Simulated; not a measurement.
# Si47NiC48: the cost of one run

All numbers are computed with an electronic-structure code (PAW, plane waves).

### Step 1. The system as built

96 atoms (47 Si, 1 Ni, 48 C); a = 9.234 Å, b = 10.663 Å, c = 10.076 Å, α = 90.00°, β = 90.00°, γ = 90.00°. All atoms were shaken off their sites by about 0.02 Å along each axis. Defect site 1: (0.333, 0.500, 0.500). Starting moments add up to 3 μB.

The runs, in order: (2) PBEsol relaxation at the single k point (¼, ¼, ¼), on 1 × NVIDIA H100 80GB HBM3 with 2 threads of AMD EPYC 7R13; (3) HSE06 single point at the single k point (¼, ¼, ¼), on 1 × NVIDIA H100 80GB HBM3 with 2 threads of AMD EPYC 7R13.

### Step 2. Relaxing the atoms with PBEsol

Input file in.yaml:

```yaml
crystal:
  lattice:
    - [9.234204, 0.000000, 0.000000]
    - [0.000000, 10.662740, 0.000000]
    - [0.000000, 0.000000, 10.075947]
  atoms:
    - { symbol: Si, position: [0.998704, 0.999347, 0.500494] }
    - { symbol: Si, position: [0.328295, 0.993711, 0.500387] }
    - { symbol: Si, position: [0.167083, 0.248758, 0.498247] }
    - { symbol: Si, position: [0.999889, 0.501508, 0.500380] }
    - { symbol: Si, position: [0.666872, 0.998104, 0.502499] }
    - { symbol: Si, position: [0.496002, 0.247976, 0.500862] }
    - { symbol: Si, position: [0.166535, 0.750039, 0.499743] }
    - { symbol: Si, position: [0.829107, 0.252572, 0.500952] }
    - { symbol: Si, position: [0.665545, 0.499271, 0.496430] }
    - { symbol: Si, position: [0.498549, 0.749919, 0.499591] }
    - { symbol: Si, position: [0.835000, 0.749404, 0.499457] }
    - { symbol: Si, position: [0.998973, 0.167040, 0.250251] }
    - { symbol: Si, position: [0.334488, 0.164977, 0.246781] }
    - { symbol: Si, position: [0.168610, 0.416204, 0.247757] }
    - { symbol: Si, position: [0.998721, 0.663528, 0.249414] }
    - { symbol: Si, position: [0.665216, 0.168274, 0.251153] }
    - { symbol: Si, position: [0.502091, 0.418211, 0.248742] }
    - { symbol: Si, position: [0.331576, 0.669558, 0.248314] }
    - { symbol: Si, position: [0.165100, 0.916994, 0.247813] }
    - { symbol: Si, position: [0.832824, 0.413780, 0.249549] }
    - { symbol: Si, position: [0.662314, 0.666314, 0.248195] }
    - { symbol: Si, position: [0.495634, 0.913677, 0.250075] }
    - { symbol: Si, position: [0.834231, 0.917500, 0.247038] }
    - { symbol: Si, position: [0.165700, 0.084458, 0.747600] }
    - { symbol: Si, position: [0.000462, 0.335859, 0.746462] }
    - { symbol: Si, position: [0.504149, 0.085245, 0.750290] }
    - { symbol: Si, position: [0.337710, 0.333800, 0.751917] }
    - { symbol: Si, position: [0.168777, 0.584956, 0.751217] }
    - { symbol: Si, position: [0.004022, 0.834561, 0.750183] }
    - { symbol: Si, position: [0.835795, 0.082633, 0.751632] }
    - { symbol: Si, position: [0.670381, 0.333128, 0.749093] }
    - { symbol: Si, position: [0.497105, 0.586015, 0.746618] }
    - { symbol: Si, position: [0.334483, 0.833485, 0.750094] }
    - { symbol: Si, position: [0.833466, 0.583562, 0.751024] }
    - { symbol: Si, position: [0.665659, 0.834323, 0.748645] }
    - { symbol: Si, position: [0.999230, 0.997309, 0.997823] }
    - { symbol: Si, position: [0.334077, 0.998555, 0.000291] }
    - { symbol: Si, position: [0.165132, 0.251369, 0.998864] }
    - { symbol: Si, position: [0.001033, 0.501466, 0.000765] }
    - { symbol: Si, position: [0.665872, 0.999736, 0.998207] }
    - { symbol: Si, position: [0.500925, 0.251853, 0.000743] }
    - { symbol: Si, position: [0.331045, 0.500033, 0.994613] }
    - { symbol: Si, position: [0.167325, 0.750196, 0.996466] }
    - { symbol: Si, position: [0.833621, 0.251657, 0.001160] }
    - { symbol: Si, position: [0.662340, 0.500392, 0.002887] }
    - { symbol: Si, position: [0.499162, 0.749727, 0.999400] }
    - { symbol: Si, position: [0.833189, 0.753061, 0.001528] }
    - { symbol: Ni, position: [0.334448, 0.498916, 0.501108], spin: 3 }
    - { symbol: C, position: [0.001200, 0.000035, 0.185646] }
    - { symbol: C, position: [0.331467, 0.999987, 0.184496] }
    - { symbol: C, position: [0.164374, 0.253020, 0.188341] }
    - { symbol: C, position: [0.003853, 0.502840, 0.185771] }
    - { symbol: C, position: [0.667550, 0.996787, 0.186996] }
    - { symbol: C, position: [0.498462, 0.249878, 0.186205] }
    - { symbol: C, position: [0.333840, 0.502373, 0.186504] }
    - { symbol: C, position: [0.166519, 0.750856, 0.186571] }
    - { symbol: C, position: [0.833273, 0.248609, 0.187873] }
    - { symbol: C, position: [0.667621, 0.500744, 0.185451] }
    - { symbol: C, position: [0.496936, 0.749862, 0.190510] }
    - { symbol: C, position: [0.831080, 0.748554, 0.185293] }
    - { symbol: C, position: [0.002368, 0.001867, 0.688630] }
    - { symbol: C, position: [0.332958, 0.001638, 0.689101] }
    - { symbol: C, position: [0.164081, 0.252823, 0.688294] }
    - { symbol: C, position: [0.003129, 0.500811, 0.685713] }
    - { symbol: C, position: [0.666181, 0.002199, 0.686245] }
    - { symbol: C, position: [0.497698, 0.250599, 0.688096] }
    - { symbol: C, position: [0.333051, 0.501209, 0.686138] }
    - { symbol: C, position: [0.169453, 0.750784, 0.689001] }
    - { symbol: C, position: [0.836772, 0.247562, 0.685678] }
    - { symbol: C, position: [0.661900, 0.498634, 0.687157] }
    - { symbol: C, position: [0.497652, 0.752658, 0.688265] }
    - { symbol: C, position: [0.832389, 0.753419, 0.685035] }
    - { symbol: C, position: [0.002665, 0.167011, 0.442188] }
    - { symbol: C, position: [0.337370, 0.169510, 0.438656] }
    - { symbol: C, position: [0.161397, 0.418526, 0.436155] }
    - { symbol: C, position: [0.995400, 0.665450, 0.436242] }
    - { symbol: C, position: [0.669648, 0.166376, 0.440205] }
    - { symbol: C, position: [0.502211, 0.417553, 0.436118] }
    - { symbol: C, position: [0.328885, 0.664573, 0.438250] }
    - { symbol: C, position: [0.170750, 0.913435, 0.438891] }
    - { symbol: C, position: [0.833975, 0.415695, 0.438865] }
    - { symbol: C, position: [0.666909, 0.665018, 0.437272] }
    - { symbol: C, position: [0.498037, 0.915538, 0.437576] }
    - { symbol: C, position: [0.830105, 0.912888, 0.438633] }
    - { symbol: C, position: [0.173117, 0.084003, 0.934287] }
    - { symbol: C, position: [0.004160, 0.331420, 0.938742] }
    - { symbol: C, position: [0.500664, 0.085243, 0.936912] }
    - { symbol: C, position: [0.332791, 0.336307, 0.938418] }
    - { symbol: C, position: [0.165432, 0.581167, 0.938939] }
    - { symbol: C, position: [0.999998, 0.830029, 0.935428] }
    - { symbol: C, position: [0.834824, 0.084208, 0.937562] }
    - { symbol: C, position: [0.669267, 0.333810, 0.939554] }
    - { symbol: C, position: [0.504631, 0.583997, 0.937178] }
    - { symbol: C, position: [0.332735, 0.830184, 0.939574] }
    - { symbol: C, position: [0.830965, 0.583457, 0.937508] }
    - { symbol: C, position: [0.664297, 0.834772, 0.936437] }
  symmetry: { detect: false }
kpoints:
  mp_grid: { grid: [1, 1, 1], shift: [0.25, 0.25, 0.25] }
hamiltonian:
  xc: pbesol
total_charge: 1
magnetization:
  spin_polarized: true
scf:
  occupations: { method: fermi_dirac, width: 0.01 }
relax:
  f_tol: 0.03
  max_steps: 80
  escape_saddle: false
  adjacent_minimum: "off"
output:
  forces: true
  eigenvalues: true
  populations: true
  charged_corrections: { epsilon: 9.7 }
```

On the command line:

```sh
dft run in.yaml --threads 2 --pin off --max-ram 20900MiB --runs-dir r --events-out ev --progress --plain --backend cuda --devices 0, --max-vram 18GiB
```

**Question.** How long does this run take on 1 × NVIDIA H100 80GB HBM3 with 2 threads of AMD EPYC 7R13, shared host, and how much memory does it need?

About 46 s, with a peak of 1.3 GiB on the host.
